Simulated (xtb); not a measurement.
# GFN0-xTB run of [C2H10NSi2]− (SMILES CN[SiH-]C[SiH3])

Aim: the energy change on altering one bond length of [C2H10NSi2]− at GFN0-xTB, from 2 runs. 

Program for the calculation: xtb 6.7.1.

3 further runs of the same task are left out: 3 for a known fault of the program.

## Step 1: The molecule

[C2H10NSi2]−: 15 atoms, total charge -1, spin state singlet. SMILES: `CN[SiH-]C[SiH3]`. The shape is that of a GFN2-xTB optimisation. This is one conformer, not always the lowest.

Bond lengths: C1–N2 1.422 Å, N2–Si3 1.801 Å, Si3–C4 1.951 Å, C4–Si5 1.872 Å, C1–H6 1.103 Å, C1–H7 1.112 Å, C1–H8 1.092 Å, N2–H9 1.014 Å, Si3–H10 1.514 Å, C4–H11 1.098 Å, C4–H12 1.098 Å, Si5–H13 1.475 Å, Si5–H14 1.498 Å, Si5–H15 1.470 Å. Some angles: C1–N2–Si3 115.4°, N2–Si3–C4 99.6°, Si3–C4–Si5 118.4°, C1–N2–H9 110.2°, Si3–N2–H9 111.3°, N2–C1–H6 111.8°, N2–C1–H7 114.5°, N2–C1–H8 108.4°, N2–Si3–H10 95.7°, C4–Si3–H10 100.0°.

## Step 2: Energy and forces at GFN0-xTB

Input file coord:

```
$coord
     -1.951954805910     -0.421862460061      3.501794789760  c
      0.510906355054      0.350657579686      2.755315176011  n
      2.298700652517     -1.957831854157      1.005561065436  si
      0.760728148729     -1.540070099786     -2.318240420646  c
     -0.012453295161      1.734277253614     -3.414130394839  si
     -3.048543978769      1.159668230899      4.304682728330  h
     -1.986498999468     -1.974820492018      4.917275246150  h
     -2.956930056247     -1.100179652496      1.832580806617  h
      1.493356069986      0.986852776802      4.271518034843  h
      4.627429053155     -0.327640715488      0.683438350232  h
     -0.962853255019     -2.695089604419     -2.377691204527  h
      2.065432859693     -2.440562392693     -3.656733434718  h
      2.244975738794      3.305036505664     -3.870896096422  h
     -1.366158604537      1.775964611923     -5.899989522739  h
     -1.716154780079      3.145600312530     -1.734504020749  h
$end
```

Launch:

```console
xtb coord --gfn 0 --grad --chrg -1 | tee run.log
```

Log:

```text
* xtb version 6.7.1
[...]
          :  # basis functions                  52          :
[...]
          :  # electrons                        32          :
[...]
 Zeroth order Hamiltonian       ...        0 min,  0.001 sec ( 11.548%)
[...]
         ::                     SUMMARY                     ::
         :::::::::::::::::::::::::::::::::::::::::::::::::::::
         :: total energy             -17.761274467524 Eh    ::
         :: gradient norm              0.048988667790 Eh/a0 ::
         :: HOMO-LUMO gap              2.403026117365 eV    ::
         ::.................................................::
         :: H0 energy                -16.673920106982 Eh    ::
         :: repulsion energy           0.189723231854 Eh    ::
         :: electrostat energy        -1.259138669287 Eh    ::
         :: -> Gsolv                   0.000000000000 Eh    ::
         ::    -> Gsasa                0.000000000000 Eh    ::
         ::    -> Gshift               0.000000000000 Eh    ::
         :: dispersion energy         -0.005636073447 Eh    ::
         :: short-range corr.         -0.012302849662 Eh    ::
         :: add. restraining           0.000000000000 Eh    ::
         :: total charge              -1.000000000000 e     ::
         :::::::::::::::::::::::::::::::::::::::::::::::::::::
[...]
        16        2.0000           -0.3366500              -9.1607 (HOMO)
        17                         -0.2483404              -6.7577 (LUMO)
[...]
     #   Z          covCN         q      C6AA      α(0)
     1   6          3.732     0.147    20.478     6.536
     2   7          2.585    -1.035    52.467    10.844
     3  14          2.662     0.535   197.622    30.137
     4   6          3.590    -0.606    40.497     9.311
     5  14          3.642     0.533   136.604    21.632
     6   1          0.923    -0.051     4.115     3.172
     7   1          0.921    -0.090     5.230     3.576
     8   1          0.924    -0.013     3.286     2.835
     9   1          0.861     0.264     0.832     1.429
    10   1          0.900    -0.179     9.355     4.786
    11   1          0.924     0.066     2.127     2.281
    12   1          0.924     0.035     2.510     2.478
    13   1          0.915    -0.211    11.698     5.350
    14   1          0.907    -0.234    13.785     5.808
[...]
          | TOTAL ENERGY              -17.761274467524 Eh   |
          | GRADIENT NORM               0.048988667790 Eh/α |
          | HOMO-LUMO GAP               2.403026117365 eV   |
           -------------------------------------------------
[...]
```

Standard error:

```text
normal termination of xtb
```

It took 0.034 s on 1 thread of Arm Neoverse N1, shared host.

## Step 3: The distorted shape at the same level

Input file mol.coord:

```
$coord
     -1.721264599520     -0.484525778354      4.000351784590  c
      0.741596561444      0.287994261393      3.253872170840  n
      2.529390858907     -2.020495172450      1.504118060265  si
      0.760728148729     -1.540070099786     -2.318240420646  c
     -0.012453295161      1.734277253614     -3.414130394839  si
     -2.817853772379      1.097004912607      4.803239723159  h
     -1.755808793078     -2.037483810310      5.415832240979  h
     -2.726239849857     -1.162842970788      2.331137801446  h
      1.724046276375      0.924189458509      4.770075029672  h
      4.858119259545     -0.390304033780      1.181995345062  h
     -0.962853255019     -2.695089604419     -2.377691204527  h
      2.065432859693     -2.440562392693     -3.656733434718  h
      2.244975738794      3.305036505664     -3.870896096422  h
     -1.366158604537      1.775964611923     -5.899989522739  h
     -1.716154780079      3.145600312530     -1.734504020749  h
$end
```

Launch:

```console
xtb mol.coord --gfn 0 --grad --json -c -1 --parallel 1 > xtb.out
```

Log:

```text
* xtb version 6.7.1
[...]
          :  # basis functions                  52          :
[...]
          :  # electrons                        32          :
[...]
 Zeroth order Hamiltonian       ...        0 min,  0.001 sec ( 11.923%)
[...]
         ::                     SUMMARY                     ::
         :::::::::::::::::::::::::::::::::::::::::::::::::::::
         :: total energy             -17.751999995216 Eh    ::
         :: gradient norm              0.051206402161 Eh/a0 ::
         :: HOMO-LUMO gap              1.829540174449 eV    ::
         ::.................................................::
         :: H0 energy                -16.654551397946 Eh    ::
         :: repulsion energy           0.182019581126 Eh    ::
         :: electrostat energy        -1.261648555265 Eh    ::
         :: -> Gsolv                   0.000000000000 Eh    ::
         ::    -> Gsasa                0.000000000000 Eh    ::
         ::    -> Gshift               0.000000000000 Eh    ::
         :: dispersion energy         -0.005516771534 Eh    ::
         :: short-range corr.         -0.012302851597 Eh    ::
         :: add. restraining           0.000000000000 Eh    ::
         :: total charge              -1.000000000000 e     ::
         :::::::::::::::::::::::::::::::::::::::::::::::::::::
[...]
        16        2.0000           -0.3387818              -9.2187 (HOMO)
        17                         -0.2715474              -7.3892 (LUMO)
[...]
     #   Z          covCN         q      C6AA      α(0)
     1   6          3.732     0.145    20.519     6.542
     2   7          2.585    -1.037    52.575    10.855
     3  14          2.429     0.516   200.194    30.151
     4   6          3.381    -0.607    45.555    10.523
     5  14          3.618     0.530   136.912    21.673
     6   1          0.923    -0.047     4.030     3.139
     7   1          0.921    -0.087     5.136     3.544
     8   1          0.924    -0.010     3.231     2.811
     9   1          0.861     0.267     0.820     1.418
    10   1          0.900    -0.179     9.396     4.796
    11   1          0.924     0.073     2.057     2.243
    12   1          0.924     0.048     2.350     2.398
    13   1          0.915    -0.209    11.538     5.313
    14   1          0.907    -0.231    13.497     5.747
[...]
          | TOTAL ENERGY              -17.751999995216 Eh   |
          | GRADIENT NORM               0.051206402161 Eh/α |
          | HOMO-LUMO GAP               1.829540174449 eV   |
           -------------------------------------------------
[...]
```

Standard error:

```text
normal termination of xtb
```

Wall time 0.036 s (1 thread of Arm Neoverse N1, shared host).

## Step 4: Results

Level: GFN0-xTB.

| quantity | value |
| --- | --- |
| first shape: total energy | -17.76127 Eh |
| first shape: HOMO energy | -9.16 eV |
| first shape: LUMO energy | -6.76 eV |
| first shape: HOMO–LUMO gap | 2.40 eV |
| first shape: dispersion energy | -14.80 kJ/mol |
| first shape: largest force on an atom | 1.341 eV/Å |
| first shape: mean polarisability (D4 model) | 114.7 bohr³ |
| distorted shape: total energy | -17.75200 Eh |
| distorted shape: HOMO energy | -9.22 eV |
| distorted shape: LUMO energy | -7.39 eV |
| distorted shape: HOMO–LUMO gap | 1.83 eV |
| distorted shape: dispersion energy | -14.48 kJ/mol |
| distorted shape: largest force on an atom | 1.348 eV/Å |
| distorted shape: mean polarisability (D4 model) | 115.8 bohr³ |
| energy change with the Si3–C4 bond stretched from 1.951 to 2.243 Å | 0.252 eV |

In words: With the Si3–C4 bond stretched from 1.951 to 2.243 Å the energy rises by 0.25 eV (5.8 kcal/mol). The first shape isn't relaxed at this level, so the change isn't measured from a minimum. The largest force (first shape) is 1.34 eV/Å: the shape isn't a stationary point for this species at this level.
